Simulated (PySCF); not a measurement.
# CuBr4−: ligand-field states, part 2 of 3

PySCF 2.14.0. Atoms count from 0.

## Step 5: Ligand-field states: state-averaged CASSCF (angle to the S4 axis at 60°) in water

What the job is given:

```
{"job": {"kind": "lf", "basis": {"metal": "x2c-TZVPall", "ligand": "x2c-SVPall"}, "nevpt": true, "solvent": "water", "reuse": true}, "charge": -1, "metal": "Cu", "open_shell": "d8"}
Cu     0.000000     0.000000     0.000000
Br     1.396209     1.396209     1.140000
Br    -1.396209    -1.396209     1.140000
Br    -1.396209     1.396209    -1.140000
Br     1.396209    -1.396209    -1.140000
```

Method: state-averaged CASSCF of the metal d shell, SC-NEVPT2 on the averaged canonical orbitals, state-interaction spin-orbit coupling.

Log:

```text
basis functions 176, electrons 170, active (8e, 5o)
start from the orbitals of the previous structure
stage 1: DIIS on the effective Fock matrix, level shift 0.30
cycle   1  E = -12065.4488505250  dE = -1.207e+04  max|g| = 3.993e+00
cycle   2  E = -12068.8370535310  dE = -3.388e+00  max|g| = 5.325e-01
cycle   3  E = -12069.1300928095  dE = -2.930e-01  max|g| = 1.996e-01
cycle   4  E = -12069.1772142459  dE = -4.712e-02  max|g| = 1.071e-01
cycle   5  E = -12069.1808107673  dE = -3.597e-03  max|g| = 1.794e-01
cycle   6  E = -12069.1935141833  dE = -1.270e-02  max|g| = 1.928e-01
cycle   7  E = -12069.2151792743  dE = -2.167e-02  max|g| = 1.396e-01
cycle   8  E = -12069.2491979561  dE = -3.402e-02  max|g| = 4.670e-02
cycle   9  E = -12069.2536249960  dE = -4.427e-03  max|g| = 5.068e-02
cycle  10  E = -12069.2434513317  dE =  1.017e-02  max|g| = 7.009e-02
cycle  11  E = -12069.2206994930  dE =  2.275e-02  max|g| = 4.422e-02
cycle  12  E = -12069.1998697888  dE =  2.083e-02  max|g| = 6.018e-02
cycle  13  E = -12069.1484513579  dE =  5.142e-02  max|g| = 1.873e-01
cycle  14  E = -12069.0822684355  dE =  6.618e-02  max|g| = 3.173e-01
cycle  15  E = -12069.0651559191  dE =  1.711e-02  max|g| = 3.374e-01
stage 2: quasi-Newton rotations from the point of smallest gradient
cycle  17  E = -12069.2313111431  dE = -1.061e-02  max|g| = 8.226e-02
cycle  18  E = -12069.2519724174  dE = -2.066e-02  max|g| = 6.886e-02
cycle  19  E = -12069.2661839442  dE = -1.421e-02  max|g| = 6.279e-02
cycle  21  E = -12069.2717522452  dE = -5.568e-03  max|g| = 3.498e-02
cycle  22  E = -12069.2729262324  dE = -1.174e-03  max|g| = 5.349e-02
cycle  23  E = -12069.2747833167  dE = -1.857e-03  max|g| = 8.608e-03
cycle  24  E = -12069.2750078324  dE = -2.245e-04  max|g| = 2.897e-03
cycle  25  E = -12069.2751156880  dE = -1.079e-04  max|g| = 2.858e-03
cycle  26  E = -12069.2751510053  dE = -3.532e-05  max|g| = 1.635e-03
cycle  27  E = -12069.2751620773  dE = -1.107e-05  max|g| = 7.498e-04
cycle  28  E = -12069.2751634315  dE = -1.354e-06  max|g| = 2.445e-04
cycle  29  E = -12069.2751635684  dE = -1.369e-07  max|g| = 6.309e-05
cycle  30  E = -12069.2751635861  dE = -1.772e-08  max|g| = 2.761e-05
cycle  31  E = -12069.2751635888  dE = -2.654e-09  max|g| = 1.172e-05
cycle  32  E = -12069.2751635890  dE = -2.838e-10  max|g| = 3.821e-06
converged average energy = -12069.2751635890

 mult deg   label        CASSCF/cm-1   NEVPT2/cm-1
   3   2   3E                  0.0           0.0
   1   1   1A1              9634.7        4279.6
   3   1   3A2              1902.8        6225.8
   1   2   1E              12424.9       10212.5
   3   1   3B2              2366.2       12861.9
   1   1   1B1             14804.9       16102.5
   1   1   1B2             13832.4       17969.5
   3   2   3E               5802.6       18987.0
   3   1   3A2             15623.8       21609.8
   1   1   1B2             20235.8       23398.3
   1   1   1A1             24026.1       26391.2
   1   1   1A2             19479.4       27028.3
   3   2   3E              19437.1       27943.6
   1   2   1E              22351.8       30611.8
   3   1   3B1             12047.9       32166.1
   1   2   1E              24898.1       34221.9
   1   1   1A1             30340.8       45750.8
   1   1   1B1             30529.6       46017.0
   1   1   1A1             55140.5       52659.4

spin-orbit levels / cm-1
      0.00  x1  3E 0.99
     24.52  x1  3E 1.00
    233.63  x2  3E 1.00
    442.50  x1  3E 1.00
    471.40  x1  3E 1.00
   4449.02  x1  1A1 0.96 3A2 0.04
   6477.86  x2  3A2 1.00
   6552.21  x1  3A2 0.96 1A1 0.04
  10348.66  x2  1E 0.96 3B2 0.03
  13165.75  x1  3B2 0.99
  13239.21  x2  3B2 0.96 1E 0.03
  16306.09  x1  1B1 0.99
  17972.29  x1  1B2 0.82 3E 0.17
  19248.69  x1  3E 0.98
  19257.42  x2  3E 0.99
  19263.76  x1  3E 1.00
  19290.25  x1  3E 1.00
  19401.40  x1  3E 0.81 1B2 0.17
  21912.84  x2  3A2 0.99
  21920.13  x1  3A2 0.98
  23743.29  x1  1B2 0.98
  26605.52  x1  1A1 0.96 3E 0.04
  27303.52  x1  1A2 0.99
  28073.89  x1  3E 1.00
  28113.27  x1  3E 0.99
  28236.98  x2  3E 1.00
  28418.57  x1  3E 0.99
  28443.23  x1  3E 0.96 1A1 0.04
  30719.99  x2  1E 0.90 3B1 0.10
  32536.28  x1  3B1 0.99
```

It took 24 s on 1 thread of Arm Neoverse V2, shared host; peak memory 0.56 GiB.

Warnings kept with the result: strongly covalent, metal-shell active space is small for this complex.

From this job:

| quantity | value |
| --- | --- |
| spin-orbit constant ζ | 516 cm⁻¹ |

Powder susceptibility:

| T (K) | χT (cm³ K/mol) | μ(eff) |
| --- | --- | --- |
| 2 | 0.128 | 1.01 |
| 20 | 0.922 | 2.72 |
| 100 | 1.348 | 3.28 |
| 300 | 1.400 | 3.35 |

## Step 6: Ligand-field states: state-averaged CASSCF (angle to the S4 axis at 65°) in water

What the job is given:

```
{"job": {"kind": "lf", "basis": {"metal": "x2c-TZVPall", "ligand": "x2c-SVPall"}, "nevpt": true, "solvent": "water", "reuse": true}, "charge": -1, "metal": "Cu", "open_shell": "d8"}
Cu     0.000000     0.000000     0.000000
Br     1.461153     1.461153     0.963570
Br    -1.461153    -1.461153     0.963570
Br    -1.461153     1.461153    -0.963570
Br     1.461153    -1.461153    -0.963570
```

Level: state-averaged CASSCF of the metal d shell, SC-NEVPT2 on the averaged canonical orbitals, state-interaction spin-orbit coupling.

Log:

```text
basis functions 176, electrons 170, active (8e, 5o)
start from the orbitals of the previous structure
stage 1: DIIS on the effective Fock matrix, level shift 0.30
cycle   1  E = -12067.8279109942  dE = -1.207e+04  max|g| = 1.899e+00
cycle   2  E = -12069.0639119870  dE = -1.236e+00  max|g| = 4.201e-01
cycle   3  E = -12069.2056542037  dE = -1.417e-01  max|g| = 1.116e-01
cycle   4  E = -12069.2206204595  dE = -1.497e-02  max|g| = 6.286e-02
cycle   5  E = -12069.2014611675  dE =  1.916e-02  max|g| = 4.805e-02
cycle   6  E = -12069.1943274404  dE =  7.134e-03  max|g| = 3.276e-02
cycle   7  E = -12069.1938369066  dE =  4.905e-04  max|g| = 1.200e-01
cycle   8  E = -12069.1865974095  dE =  7.239e-03  max|g| = 1.714e-01
cycle   9  E = -12069.1617412456  dE =  2.486e-02  max|g| = 2.417e-01
cycle  10  E = -12069.1211791943  dE =  4.056e-02  max|g| = 3.164e-01
cycle  11  E = -12069.0556888110  dE =  6.549e-02  max|g| = 4.171e-01
cycle  12  E = -12069.0179509340  dE =  3.774e-02  max|g| = 4.815e-01
cycle  13  E = -12068.9974584938  dE =  2.049e-02  max|g| = 5.092e-01
cycle  14  E = -12068.9821535335  dE =  1.530e-02  max|g| = 5.263e-01
cycle  15  E = -12068.9660908727  dE =  1.606e-02  max|g| = 5.432e-01
stage 2: quasi-Newton rotations from the point of smallest gradient
cycle  17  E = -12069.2037155240  dE = -9.388e-03  max|g| = 4.159e-02
cycle  19  E = -12069.2076245851  dE = -3.909e-03  max|g| = 1.602e-02
cycle  20  E = -12069.2121650669  dE = -4.540e-03  max|g| = 2.329e-02
cycle  21  E = -12069.2183910681  dE = -6.226e-03  max|g| = 3.925e-02
cycle  22  E = -12069.2243670639  dE = -5.976e-03  max|g| = 3.900e-02
cycle  24  E = -12069.2355358245  dE = -1.117e-02  max|g| = 3.955e-02
cycle  25  E = -12069.2494819143  dE = -1.395e-02  max|g| = 3.860e-02
cycle  26  E = -12069.2584929503  dE = -9.011e-03  max|g| = 2.553e-02
cycle  28  E = -12069.2605056582  dE = -2.013e-03  max|g| = 5.572e-02
cycle  29  E = -12069.2638161447  dE = -3.310e-03  max|g| = 2.852e-02
cycle  30  E = -12069.2649140907  dE = -1.098e-03  max|g| = 8.214e-03
cycle  31  E = -12069.2655738146  dE = -6.597e-04  max|g| = 5.709e-03
cycle  32  E = -12069.2656502953  dE = -7.648e-05  max|g| = 2.842e-03
cycle  33  E = -12069.2656723083  dE = -2.201e-05  max|g| = 8.095e-04
cycle  34  E = -12069.2656734948  dE = -1.186e-06  max|g| = 3.095e-04
cycle  35  E = -12069.2656739039  dE = -4.091e-07  max|g| = 1.400e-04
cycle  36  E = -12069.2656739547  dE = -5.083e-08  max|g| = 9.559e-05
cycle  37  E = -12069.2656739676  dE = -1.285e-08  max|g| = 1.808e-05
cycle  38  E = -12069.2656739687  dE = -1.075e-09  max|g| = 8.212e-06
converged average energy = -12069.2656739687

 mult deg   label        CASSCF/cm-1   NEVPT2/cm-1
   1   1   1A1                 0.0           0.0
   3   2   3E              -7381.0        2329.8
   1   2   1E               4933.6       12063.5
   3   1   3A2             -3957.7       13547.4
   3   1   3B2             -6462.5       13966.0
   1   1   1B2              6332.4       23374.9
   3   1   3A2              7635.9       23387.4
   1   1   1B1             10891.5       25358.3
   3   2   3E                536.7       25693.9
   1   1   1A2              9745.8       27228.6
   1   1   1B2             14720.3       28015.7
   3   2   3E              14563.8       35232.0
   1   1   1A1             18910.8       35459.6
   3   1   3B1              5707.9       37430.3
   1   2   1E              17188.8       37911.5
   1   2   1E              20501.1       41756.0
   1   1   1A1             24483.4       50693.6
   1   1   1B1             24643.7       51543.1
   1   1   1A1             49685.0       58533.3

spin-orbit levels / cm-1
      0.00  x1  1A1 0.99
   2124.88  x1  3E 1.00
   2127.44  x1  3E 0.99
   2333.58  x2  3E 1.00
   2540.36  x1  3E 0.99
   2575.05  x1  3E 1.00
  11929.12  x2  1E 0.93 3B2 0.06
  13573.69  x2  3A2 1.00
  13579.48  x1  3A2 0.99
  14058.90  x1  3B2 0.99
  14173.95  x2  3B2 0.93 1E 0.06
  23339.84  x1  3A2 0.96 3E 0.03
  23357.05  x1  1B2 0.97
  23391.06  x2  3A2 0.98
  25225.57  x1  1B1 0.87 3E 0.12
  25532.04  x1  3E 0.89 1B2 0.08
  25722.42  x1  3E 1.00
  25786.51  x2  3E 0.97
  25821.93  x1  3E 0.96 3A2 0.04
  25843.35  x1  3E 0.88 1B1 0.11
  27288.19  x1  1A2 1.00
  28274.70  x1  1B2 0.92 3E 0.08
  35027.46  x1  3E 0.57 1A1 0.43
  35142.49  x1  3E 1.00
  35215.99  x1  3E 0.99
  35286.37  x2  3E 1.00
  35450.99  x1  3E 1.00
  35889.80  x1  1A1 0.57 3E 0.43
  37088.52  x2  3B1 0.66 1E 0.33
  37579.61  x1  3B1 0.99
```

Wall time 26 s (1 thread of Arm Neoverse V2, shared host); peak memory 0.54 GiB.

Warnings kept with the result: strongly covalent, metal-shell active space is small for this complex.

Key values:

```
             quantity     value
spin-orbit constant ζ  528 cm⁻¹
```

Powder susceptibility:

```
T (K)  χT (cm³ K/mol)  μ(eff)
    2           0.000    0.03
   20           0.001    0.08
  100           0.004    0.18
  300           0.013    0.32
```

## Step 7: Ligand-field states: state-averaged CASSCF (angle to the S4 axis at 72°) in water

What the job is given:

```
{"job": {"kind": "lf", "basis": {"metal": "x2c-TZVPall", "ligand": "x2c-SVPall"}, "nevpt": true, "solvent": "water", "reuse": true}, "charge": -1, "metal": "Cu", "open_shell": "d8"}
Cu     0.000000     0.000000     0.000000
Br     1.533297     1.533297     0.704559
Br    -1.533297    -1.533297     0.704559
Br    -1.533297     1.533297    -0.704559
Br     1.533297    -1.533297    -0.704559
```

Level: state-averaged CASSCF of the metal d shell, SC-NEVPT2 on the averaged canonical orbitals, state-interaction spin-orbit coupling.

Log:

```text
basis functions 176, electrons 170, active (8e, 5o)
start from the orbitals of the previous structure
stage 1: DIIS on the effective Fock matrix, level shift 0.30
cycle   1  E = -12066.7180921915  dE = -1.207e+04  max|g| = 2.226e+00
cycle   2  E = -12068.9400955389  dE = -2.222e+00  max|g| = 4.212e-01
cycle   3  E = -12069.0894484018  dE = -1.494e-01  max|g| = 1.518e-01
cycle   4  E = -12069.0839388157  dE =  5.510e-03  max|g| = 2.096e-01
cycle   5  E = -12069.1331445456  dE = -4.921e-02  max|g| = 1.212e-01
cycle   6  E = -12069.0019903563  dE =  1.312e-01  max|g| = 4.044e-01
cycle   7  E = -12068.9853097504  dE =  1.668e-02  max|g| = 4.966e-01
cycle   8  E = -12069.0372672929  dE = -5.196e-02  max|g| = 4.454e-01
cycle   9  E = -12069.0982786578  dE = -6.101e-02  max|g| = 3.745e-01
cycle  10  E = -12069.1311779728  dE = -3.290e-02  max|g| = 3.331e-01
cycle  11  E = -12069.1240653830  dE =  7.113e-03  max|g| = 3.443e-01
cycle  12  E = -12069.1183652573  dE =  5.700e-03  max|g| = 3.532e-01
cycle  13  E = -12069.0991786371  dE =  1.919e-02  max|g| = 3.774e-01
cycle  14  E = -12069.0782787703  dE =  2.090e-02  max|g| = 4.094e-01
cycle  15  E = -12069.0274079928  dE =  5.087e-02  max|g| = 5.102e-01
stage 2: quasi-Newton rotations from the point of smallest gradient
cycle  17  E = -12069.1794512658  dE = -4.631e-02  max|g| = 9.180e-02
cycle  18  E = -12069.2158999573  dE = -3.645e-02  max|g| = 1.385e-01
cycle  20  E = -12069.2250458251  dE = -9.146e-03  max|g| = 1.954e-01
cycle  21  E = -12069.2433238105  dE = -1.828e-02  max|g| = 3.500e-02
cycle  22  E = -12069.2455677256  dE = -2.244e-03  max|g| = 1.884e-02
cycle  23  E = -12069.2461486845  dE = -5.810e-04  max|g| = 8.526e-03
cycle  24  E = -12069.2463105391  dE = -1.619e-04  max|g| = 4.008e-03
cycle  25  E = -12069.2463609239  dE = -5.038e-05  max|g| = 1.329e-03
cycle  26  E = -12069.2463715273  dE = -1.060e-05  max|g| = 8.522e-04
cycle  27  E = -12069.2463745974  dE = -3.070e-06  max|g| = 3.139e-04
cycle  28  E = -12069.2463750548  dE = -4.573e-07  max|g| = 1.817e-04
cycle  29  E = -12069.2463751644  dE = -1.096e-07  max|g| = 1.315e-04
cycle  30  E = -12069.2463751941  dE = -2.969e-08  max|g| = 4.934e-05
cycle  31  E = -12069.2463752000  dE = -5.886e-09  max|g| = 2.396e-05
cycle  32  E = -12069.2463752010  dE = -1.075e-09  max|g| = 1.332e-05
cycle  33  E = -12069.2463752013  dE = -2.146e-10  max|g| = 4.753e-06
converged average energy = -12069.2463752013

 mult deg   label        CASSCF/cm-1   NEVPT2/cm-1
   1   1   1A1                 0.0           0.0
   3   2   3E              -4634.3       12612.8
   1   2   1E               7424.8       21930.1
   3   1   3B2             -5621.5       22703.0
   3   1   3A2              -411.3       26598.3
   1   1   1B2              7672.3       33265.6
   1   1   1A2              9846.2       34370.8
   3   1   3A2             11805.2       37013.9
   3   2   3E               6526.3       42034.0
   1   1   1B1             18964.4       45871.0
   1   1   1B2             22272.0       46825.2
   3   1   3B1             10119.9       51906.1
   3   2   3E              21365.8       52962.4
   1   2   1E              23628.0       55094.5
   1   1   1A1             25125.3       56365.6
   1   2   1E              28011.4       60006.6
   1   1   1A1             30449.4       64857.6
   1   1   1B1             30022.3       66491.8
   1   1   1A1             56219.5       74761.9

spin-orbit levels / cm-1
      0.00  x1  1A1 1.00
  12332.77  x1  3E 1.00
  12338.45  x1  3E 1.00
  12580.44  x2  3E 1.00
  12823.81  x1  3E 0.99
  12869.09  x1  3E 1.00
  21609.29  x2  1E 0.78 3B2 0.21
  22788.31  x1  3B2 0.99
  23059.84  x2  3B2 0.78 1E 0.21
  26620.69  x1  3A2 1.00
  26623.31  x2  3A2 1.00
  33290.76  x1  1B2 1.00
  34405.50  x1  1A2 1.00
  36925.56  x1  3A2 0.98
  36976.35  x2  3A2 0.99
  41886.91  x1  3E 0.96
  41986.31  x1  3E 1.00
  42058.72  x1  3E 0.98
  42070.56  x2  3E 0.98
  42109.45  x1  3E 0.99
  45715.24  x1  1B1 0.97
  46970.08  x1  1B2 0.97
  51831.25  x2  3B1 0.94 1E 0.04
  52023.18  x1  3B1 0.97
  52859.73  x1  3E 0.97
  52991.28  x1  3E 0.97
  52996.48  x2  3E 0.99
  53024.79  x1  3E 0.98
  53165.46  x1  3E 1.00
  55284.41  x2  1E 0.96 3B1 0.04
```

Wall time 23 s (1 thread of Arm Neoverse V2, shared host); peak memory 0.54 GiB.

Warnings kept with the result: strongly covalent, metal-shell active space is small for this complex.

In short:

```csv
quantity,value
spin-orbit constant ζ,556 cm⁻¹
```

Powder susceptibility:

```
T (K)  χT (cm³ K/mol)  μ(eff)
    2           0.000    0.02
   20           0.001    0.06
  100           0.003    0.14
  300           0.008    0.25
```

[end of part 2 of 3]
